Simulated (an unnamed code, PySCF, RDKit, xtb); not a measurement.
# Solving CH6AlOSn+, step by step, part 3 of 3

Task: start from the formula CH6AlOSn+ (charge +1), draw up candidate structures, narrow them down in stages, and characterise the one that lies lowest at 298.15 K.

xtb, the unnamed code and PySCF; isolated molecules. Earlier steps stand in the parts before.

## 10. c264 at MP2/def2-TZVPP

Input file input.yaml:

```yaml
basis:
  gaussian:
    orbitals: def2-TZVPP
crystal:
  periodic: [false, false, false]
  atoms:
    - {symbol: C, position_ang: [-0.199433, -0.955646, -1.545161]}
    - {symbol: Al, position_ang: [0.162025, 0.240475, -0.096330]}
    - {symbol: O, position_ang: [0.648801, 1.962100, 0.017549]}
    - {symbol: Sn, position_ang: [0.578030, 1.473666, 2.250167]}
    - {symbol: H, position_ang: [0.698052, -1.106883, -2.167383]}
    - {symbol: H, position_ang: [1.297529, 2.517357, -0.436721]}
    - {symbol: H, position_ang: [-0.996495, -0.552599, -2.191509]}
    - {symbol: H, position_ang: [-0.900512, 0.628014, 1.284924]}
    - {symbol: H, position_ang: [-0.525183, -1.940779, -1.174885]}
    - {symbol: H, position_ang: [1.252356, -0.113246, 1.295767]}
total_charge: 1
correlation:
  method: mp2
  frozen_orbitals: {Al: 5, O: 1, Sn: 4, C: 1, H: 0}
```

The run is started by

```bash
dft run input.yaml --threads 2 --pin off --max-ram 4350MiB --events-out events.jsonl --progress --plain --runs-dir runs
```

The log of the run, shortened:

```text
Warning: RAYON_NUM_THREADS=2 ignored (pool sized by the plan → 2); use --threads N
Functional definition: HF
  name "HF"
[...]
1575 factors; integrals over basis functions are off by at most 1.0e-3 eV
[...]
mean field -15548.46401940 eV, -571.3955135856 hartree, gradient 3.0e-6 eV, S^2 0.000000; 0 other end points of the search recorded, 0 dependent functions left out
11 core orbitals not correlated: weight in the atoms' cores, before any rotation towards them, 1.000 or more for the frozen orbitals, at most 0.000 for the correlated occupied ones
reference -15548.46401940 eV, -571.3955135856 hartree; 16, 16 occupied and 211, 211 virtual orbitals, 1575 factors
second order -22.07905384 eV of doubles, -0.00000000 eV of singles
Total energy: -15570.54307324 eV, -572.2069038486 hartree
```

Wall time 12 s (2 threads of Intel Xeon at 2.50GHz (Skylake/Cascade Lake), shared host); peak memory 0.6 GiB.

## 11. c082a at CCSD(T)/def2-SVP

Input file input.yaml:

```yaml
crystal:
  periodic: [false, false, false]
  atoms:
    - {symbol: C, position_ang: [-2.029685, -0.232107, -0.451650]}
    - {symbol: Al, position_ang: [-0.252312, -0.428627, 0.233453]}
    - {symbol: O, position_ang: [1.189304, 0.563004, 0.377426]}
    - {symbol: Sn, position_ang: [1.849786, -1.459447, 1.357597]}
    - {symbol: H, position_ang: [-2.109055, 0.666923, -1.084742]}
    - {symbol: H, position_ang: [-2.324353, -1.110007, -1.049420]}
    - {symbol: H, position_ang: [-2.753363, -0.136761, 0.375644]}
    - {symbol: H, position_ang: [1.557197, 1.439611, 0.184369]}
    - {symbol: H, position_ang: [2.341456, -1.023177, 2.936172]}
    - {symbol: H, position_ang: [3.219296, -1.939999, 0.453468]}
basis:
  gaussian: {orbitals: def2-SVP}
total_charge: 1
correlation: {method: ccsd_t, frozen_orbitals: {Al: 5, O: 1, Sn: 4, C: 1, H: 0}}
```

The run is started by

```bash
dft run input.yaml --threads 2 --pin off --max-ram 4350MiB --events-out events.jsonl --progress --plain --runs-dir runs
```

The log of the run, shortened:

```text
Warning: RAYON_NUM_THREADS=2 ignored (pool sized by the plan → 2); use --threads N
Functional definition: HF
  name "HF"
[...]
1087 factors; integrals over basis functions are off by at most 8.8e-4 eV
[...]
mean field -15541.37515085 eV, -571.1350024711 hartree, gradient 1.9e-6 eV, S^2 0.000000; 0 other end points of the search recorded, 0 dependent functions left out
11 core orbitals not correlated: weight in the atoms' cores, before any rotation towards them, 1.000 or more for the frozen orbitals, at most 0.000 for the correlated occupied ones
reference -15541.37515085 eV, -571.1350024711 hartree; 16, 16 occupied and 75, 75 virtual orbitals, 1087 factors
second order -13.36391340 eV of doubles, -0.00000000 eV of singles
cycle   1  -14.04872185 eV  change   -6.8e-1 eV  update   1.0e-1
[...]
cycle   9  -14.57536708 eV  change   -3.3e-5 eV  update   3.3e-5
perturbative correction -0.39595127 eV, -0.0145509408 hartree
Total energy: -15556.34646919 eV, -571.6851882725 hartree
```

Run time: 15 s. Hardware: 2 threads of Intel Xeon at 2.50GHz (Skylake/Cascade Lake), shared host.

## 12. Putting it together

Energies in kcal/mol from c264; G adds the thermal terms to the CCSD(T)/def2-SVP + MP2/def2-TZVPP - MP2/def2-SVP energy.

| label | SMILES | spin | r2SCAN-D4/def2-SVP, relaxed | HF/def2-SVP | MP2/def2-SVP | CCSD(T)/def2-SVP + MP2/def2-TZVPP - MP2/def2-SVP | G | share at equilibrium | T1 |
| --- | --- | --- | --- | --- | --- | --- | --- | --- | --- |
| c264 | [CH3][Al]12[H][Sn]([H]1)[OH]2 ‡ | singlet | 0.0 | 0.0 | 0.0 | 0.0 | 0.0 | 100.0 % | 0.012 |
| c082a | [CH3][Al]1[OH+][SnH2]1 | singlet | 22.2 | 16.7 | 18.7 | 24.0 | 21.2 | < 0.1 % | 0.012 |
| c391a | [CH3][Sn@@H]1[OH+][AlH]1 | singlet | 29.5 | 22.6 | 24.6 | 28.1 | 26.8 | < 0.1 % | 0.012 |

‡ marks the bonded skeleton alone, with all bonds drawn single: no Lewis structure was assigned that passes a check against the bond lengths.

Lowest found: c264, `[CH3][Al]12[H][Sn]([H]1)[OH]2` ‡, a singlet of point group C1. Bond lengths: C1–Al2 1.913 Å, Al2–O3 1.793 Å, C1–H5 1.103 Å, O3–H6 0.967 Å, C1–H7 1.103 Å, Sn4–H8 1.958 Å, C1–H9 1.102 Å, Sn4–H10 1.971 Å. Some angles: C1–Al2–O3 134.4°, Al2–C1–H5 111.1°, Al2–C1–H7 110.6°, Al2–C1–H9 111.1°, Al2–O3–H6 134.7°, H5–C1–H7 107.9°. H8 bridges Al2 and Sn4 (1.785 and 1.958 Å); H10 bridges Al2 and Sn4 (1.803 and 1.971 Å).

```xyz
10

C    -0.1994   -0.9556   -1.5452
Al    0.1620    0.2405   -0.0963
O     0.6488    1.9621    0.0175
Sn    0.5780    1.4737    2.2502
H     0.6981   -1.1069   -2.1674
H     1.2975    2.5174   -0.4367
H    -0.9965   -0.5526   -2.1915
H    -0.9005    0.6280    1.2849
H    -0.5252   -1.9408   -1.1749
H     1.2524   -0.1132    1.2958
```

‡ marks the bonded skeleton alone, with all bonds drawn single: no Lewis structure was assigned that passes a check against the bond lengths.

## 13. Density, orbitals and dipole (PBE0/def2-TZVPD)

Input file input.yaml:

```yaml
crystal:
  periodic: [false, false, false]
  atoms:
    - symbol: C
      position_ang: [-0.199433, -0.955646, -1.545161]
    - symbol: Al
      position_ang: [0.162025, 0.240475, -0.096330]
    - symbol: O
      position_ang: [0.648801, 1.962100, 0.017549]
    - symbol: Sn
      position_ang: [0.578030, 1.473666, 2.250167]
    - symbol: H
      position_ang: [0.698052, -1.106883, -2.167383]
    - symbol: H
      position_ang: [1.297529, 2.517357, -0.436721]
    - symbol: H
      position_ang: [-0.996495, -0.552599, -2.191509]
    - symbol: H
      position_ang: [-0.900512, 0.628014, 1.284924]
    - symbol: H
      position_ang: [-0.525183, -1.940779, -1.174885]
    - symbol: H
      position_ang: [1.252356, -0.113246, 1.295767]
basis:
  gaussian: {orbitals: def2-TZVPD}
total_charge: 1
magnetization: {spin_polarized: false, initial_magnetization: 0}
hamiltonian: {xc: {name: PBE0}}
output: {forces: true, orbitals: {seedname: orbitals}}
```

The run is started by

```bash
dft run input.yaml --threads 2 --pin off --max-ram 4350MiB --events-out events.jsonl --progress --plain --runs-dir runs
```

The log of the run, shortened:

```text
Warning: RAYON_NUM_THREADS=2 ignored (pool sized by the plan → 2); use --threads N
Functional definition: PBE0
  name "PBE0"
[...]
1446 factors; their error is unknown
[...]
mean field -15600.68356638 eV, -573.3145465414 hartree, gradient 5.0e-5 eV, S^2 0.000000; 0 other end points of the search recorded, 0 dependent functions left out
[...]
reference -15600.68360692 eV, -573.3145480312 hartree; 27, 27 occupied and 203, 203 virtual orbitals, 1446 factors
[...]
Atom 5 at     1.297529     2.517357    -0.436721 Å, force    -0.198750    -0.299965     0.159675 eV/Å
Atom 6 at    -0.996495    -0.552599    -2.191509 Å, force     0.216099    -0.093479     0.186783 eV/Å
Atom 7 at    -0.900512     0.628014     1.284924 Å, force     0.011812     0.042248     0.010722 eV/Å
Atom 8 at    -0.525183    -1.940779    -1.174885 Å, force     0.092160     0.281706    -0.071344 eV/Å
Atom 9 at     1.252356    -0.113246     1.295767 Å, force     0.003350     0.056964     0.018569 eV/Å
Dipole moment:     0.147249    -0.000646    -0.247226 e Å
```

Run time: 15 s. Hardware: 2 threads of Intel Xeon at 2.50GHz (Skylake/Cascade Lake), shared host; peak memory 0.68 GiB.

## 14. Frequencies after a tight-binding relaxation (GFN2-xTB)

Input file start.xyz:

```xyz
10
c264
C     -0.199433    -0.955646    -1.545161
Al     0.162025     0.240475    -0.096330
O      0.648801     1.962100     0.017549
Sn     0.578030     1.473666     2.250167
H      0.698052    -1.106883    -2.167383
H      1.297529     2.517357    -0.436721
H     -0.996495    -0.552599    -2.191509
H     -0.900512     0.628014     1.284924
H     -0.525183    -1.940779    -1.174885
H      1.252356    -0.113246     1.295767
```

The run is started by

```bash
xtb start.xyz --gfn 2 --ohess tight --chrg 1
```

The log of the run, shortened:

```text
[...]
         ::                     SUMMARY                     ::
         :::::::::::::::::::::::::::::::::::::::::::::::::::::
         :: total energy             -12.108095727089 Eh    ::
         :: gradient norm              0.000132994360 Eh/a0 ::
         :: HOMO-LUMO gap              2.276133257881 eV    ::
         ::.................................................::
         :: SCC energy               -12.196644288596 Eh    ::
         :: -> isotropic ES            0.066084088987 Eh    ::
         :: -> anisotropic ES         -0.003250681930 Eh    ::
         :: -> anisotropic XC          0.000192545396 Eh    ::
         :: -> dispersion             -0.005033431925 Eh    ::
         :: repulsion energy           0.088548561508 Eh    ::
         :: add. restraining           0.000000000000 Eh    ::
         :: total charge               1.000000000000 e     ::
         :::::::::::::::::::::::::::::::::::::::::::::::::::::
[...]
          | TOTAL ENERGY              -12.108095727079 Eh   |
          | TOTAL ENTHALPY            -12.041825689629 Eh   |
          | TOTAL FREE ENERGY         -12.084546298087 Eh   |
          | GRADIENT NORM               0.000133006555 Eh/α |
[...]
```

## 15. Electronic excitations (TD-B3LYP/def2-SVPD)

An in-house driver calls PySCF's response routines at TD-B3LYP/def2-SVPD; it has no typed input.

The log of the run:

```text
coarse grid: 39576 points
cycle   1  E = -569.3830316457  dE = -1.868e+01  |g| = 3.320e+00  |ddm| = 1.740e+01
cycle   2  E = -475.4521860923  dE =  9.393e+01  |g| = 1.199e+01  |ddm| = 2.825e+01
cycle   3  E = -572.8047921983  dE = -9.735e+01  |g| = 1.185e+00  |ddm| = 2.318e+01
cycle   4  E = -573.2247702716  dE = -4.200e-01  |g| = 7.093e-01  |ddm| = 3.524e+00
cycle   5  E = -573.4248076985  dE = -2.000e-01  |g| = 1.881e-01  |ddm| = 1.583e+00
cycle   6  E = -573.4310702476  dE = -6.263e-03  |g| = 1.412e-01  |ddm| = 5.045e-01
cycle   7  E = -573.4347841879  dE = -3.714e-03  |g| = 2.215e-02  |ddm| = 2.959e-01
cycle   8  E = -573.4349105373  dE = -1.263e-04  |g| = 3.099e-03  |ddm| = 5.835e-02
cycle   9  E = -573.4349128618  dE = -2.324e-06  |g| = 1.726e-03  |ddm| = 7.189e-03
final grid: 80584 points
cycle  10  E = -573.4348906853  dE =  7.249e-07  |g| = 2.443e-03  |ddm| = 6.653e-03
cycle  11  E = -573.4348887754  dE =  1.910e-06  |g| = 3.689e-03  |ddm| = 7.848e-03
cycle  12  E = -573.4348923100  dE = -3.535e-06  |g| = 4.211e-04  |ddm| = 5.148e-03
cycle  13  E = -573.4348923461  dE = -3.612e-08  |g| = 4.082e-05  |ddm| = 8.240e-04
cycle  14  E = -573.4348923466  dE = -4.933e-10  |g| = 5.225e-06  |ddm| = 8.402e-05
converged SCF energy = -573.4348923466

Static polarisability (au): isotropic 76.490, principal 60.441 62.316 106.714

Singlet excitations
state   eV       nm        f      main configurations
  1   5.0122    247.4   0.01761   H-1->L 0.52, H->L 0.46
  2   5.1833    239.2   0.04288   H->L 0.47, H-1->L 0.47
  3   5.3628    231.2   0.01929   H->L+1 0.93
  4   5.8175    213.1   0.02538   H-1->L+1 0.87
  5   5.9478    208.5   0.04956   H-2->L 0.95
  6   6.3901    194.0   0.06513   H-2->L+1 0.91
  7   6.6844    185.5   0.18248   H-1->L+2 0.51, H->L+2 0.38
  8   6.7792    182.9   0.23663   H-1->L+2 0.46, H->L+2 0.38

Triplet excitations (Tamm-Dancoff, eV): 4.2920 4.6105 4.8049
```

The roots found:

| excited state | energy (eV) | strength |
| --- | --- | --- |
| 1 | 5.012 | 0.0176 |
| 2 | 5.183 | 0.0429 |
| 3 | 5.363 | 0.0193 |
| 4 | 5.817 | 0.0254 |
| 5 | 5.948 | 0.0496 |
| 6 | 6.390 | 0.0651 |
| 7 | 6.684 | 0.1825 |
| 8 | 6.779 | 0.2366 |

## 16. One electron fewer at the same geometry (PBE0/def2-TZVPD)

input.yaml: that of step 13 with these lines changed.

```diff
@@ -24,6 +24,9 @@
 basis:
-  gaussian: {orbitals: def2-TZVPD}
-total_charge: 1
-magnetization: {spin_polarized: false, initial_magnetization: 0}
-hamiltonian: {xc: {name: PBE0}}
-output: {forces: true, orbitals: {seedname: orbitals}}
+  gaussian:
+    orbitals: def2-TZVPD
+total_charge: 2
+magnetization:
+  spin_polarized: true
+  initial_magnetization: 1
+hamiltonian:
+  xc: {name: PBE0}
```

The run is started by

```bash
dft run input.yaml --threads 2 --pin off --max-ram 4350MiB --events-out events.jsonl --progress --plain --runs-dir runs
```

The log of the run, shortened:

```text
Warning: RAYON_NUM_THREADS=2 ignored (pool sized by the plan → 2); use --threads N
Functional definition: PBE0
  name "PBE0"
[...]
1446 factors; their error is unknown
[...]
mean field -15585.82954679 eV, -572.7686713899 hartree, gradient 2.3e-5 eV, S^2 0.766222; 4 other end points of the search recorded, 0 dependent functions left out
reference -15585.82958655 eV, -572.7686728508 hartree; 27, 26 occupied and 203, 204 virtual orbitals, 1446 factors
Total energy: -15585.82958655 eV, -572.7686728508 hartree
```

Wall time 38 s (2 threads of Intel Xeon at 2.50GHz (Skylake/Cascade Lake), shared host); peak memory 0.83 GiB.

Difference from the parent: 14.85 eV.

## 17. One electron more at the same geometry (PBE0/def2-TZVPD)

Input file input.yaml:

```yaml
crystal:
  periodic: [false, false, false]
  atoms:
    - {symbol: C, position_ang: [-0.199433, -0.955646, -1.545161]}
    - {symbol: Al, position_ang: [0.162025, 0.240475, -0.096330]}
    - {symbol: O, position_ang: [0.648801, 1.962100, 0.017549]}
    - {symbol: Sn, position_ang: [0.578030, 1.473666, 2.250167]}
    - {symbol: H, position_ang: [0.698052, -1.106883, -2.167383]}
    - {symbol: H, position_ang: [1.297529, 2.517357, -0.436721]}
    - {symbol: H, position_ang: [-0.996495, -0.552599, -2.191509]}
    - {symbol: H, position_ang: [-0.900512, 0.628014, 1.284924]}
    - {symbol: H, position_ang: [-0.525183, -1.940779, -1.174885]}
    - {symbol: H, position_ang: [1.252356, -0.113246, 1.295767]}
basis:
  gaussian: {orbitals: def2-TZVPD}
magnetization: {spin_polarized: true, initial_magnetization: 1}
hamiltonian: {xc: {name: PBE0}}
scf: {lower_state_search: off}
```

The run is started by

```bash
dft run input.yaml --threads 2 --pin off --max-ram 4350MiB --events-out events.jsonl --progress --plain --runs-dir runs
```

The log of the run, shortened:

```text
Warning: RAYON_NUM_THREADS=2 ignored (pool sized by the plan → 2); use --threads N
Functional definition: PBE0
  name "PBE0"
[...]
1446 factors; their error is unknown
[...]
mean field -15605.82945448 eV, -573.5036544408 hartree, gradient 3.7e-6 eV, S^2 0.753682; 0 other end points of the search recorded, 0 dependent functions left out
reference -15605.82950780 eV, -573.5036564004 hartree; 28, 27 occupied and 202, 203 virtual orbitals, 1446 factors
Total energy: -15605.82950780 eV, -573.5036564004 hartree
Checks for a lower state left out: stability, starts, cluster_reference, orbital_swaps, neighbouring_geometries, increment
```

Wall time 21 s (2 threads of Intel Xeon at 2.50GHz (Skylake/Cascade Lake), shared host); peak memory 0.75 GiB.

Parent less the species with the added electron: 5.15 eV.

## 18. The triplet at the same geometry (PBE0/def2-TZVPD)

input.yaml: that of step 17 with these lines changed.

```diff
@@ -15,4 +15,4 @@
   gaussian: {orbitals: def2-TZVPD}
-magnetization: {spin_polarized: true, initial_magnetization: 1}
-hamiltonian: {xc: {name: PBE0}}
-scf: {lower_state_search: off}
+total_charge: 1
+magnetization: {spin_polarized: true, initial_magnetization: 2}
+hamiltonian: {xc: pbe0}
```

The run is started by

```bash
dft run input.yaml --threads 2 --pin off --max-ram 4350MiB --events-out events.jsonl --progress --plain --runs-dir runs
```

The log of the run, shortened:

```text
Warning: RAYON_NUM_THREADS=2 ignored (pool sized by the plan → 2); use --threads N
Functional definition: PBE0
  name "PBE0"
[...]
1446 factors; their error is unknown
[...]
mean field -15596.43156409 eV, -573.1582883393 hartree, gradient 1.3e-5 eV, S^2 2.006599; 6 other end points of the search recorded, 0 dependent functions left out
reference -15596.43161001 eV, -573.1582900268 hartree; 28, 26 occupied and 202, 204 virtual orbitals, 1446 factors
Total energy: -15596.43161001 eV, -573.1582900268 hartree
```

It took 70 s on 2 threads of Intel Xeon at 2.50GHz (Skylake/Cascade Lake), shared host; peak memory 1.2 GiB.

It lies 4.25 eV above the singlet.

## 19. Outcome

What follows sums up all 3 parts.

```
                                                     quantity                                                                     value
                                       lowest structure found                                             hydrogen-bridged, singlet, C1
                                                next finalist                [CH3][Al]1[OH+][SnH2]1, singlet, 21.2 kcal/mol higher in G
                    share at equilibrium, among the finalists                                                                   100.0 %
                                                       funnel  102 starts, 82 minima at GFN2-xTB, 8 screening runs, 3 relaxed, 3 ranked
harmonic wavenumbers, lowest and highest (r2SCAN-D4/def2-SVP)                                                          69 and 3855 cm⁻¹
                          rotational constants, same geometry                                             0.3417, 0.04136, 0.03762 cm⁻¹
                                HOMO energy (PBE0/def2-TZVPD)                                                                 -12.94 eV
                                LUMO energy (PBE0/def2-TZVPD)                                                                  -6.83 eV
                              HOMO–LUMO gap (PBE0/def2-TZVPD)                                                                   6.11 eV
                       lowest excitation (TD-B3LYP/def2-SVPD)                                                       5.01 eV (f = 0.018)
                 strongest of the states computed, same level                                                       6.78 eV (f = 0.237)
          lowest triplet excitation, same level, Tamm-Dancoff                                                                   4.29 eV
                                   vertical ionisation energy                                                                  14.85 eV
               vertical recombination energy (electron added)                                                                   5.15 eV
                                vertical triplet less singlet                                                                  +4.25 eV
```

In words: The lowest structure found is a hydrogen-bridged structure, in which H8 bridges Al2 and Sn4 (1.785 and 1.958 Å); H10 bridges Al2 and Sn4 (1.803 and 1.971 Å). It came from a random start; the drawn patterns missed it. Among the finalists first place is clear (21.2 kcal/mol); structures outside the list aren't covered. r2SCAN-D4/def2-SVP, relaxed, HF/def2-SVP and MP2/def2-SVP already put its bonding pattern lowest among the structures in one piece. Spin-orbit coupling, which matters for elements this heavy, is left out. Lowest found is not proven lowest: the search is finite, and each finalist counts with one conformer. Patterns outside the rules of the enumeration were met only by chance.
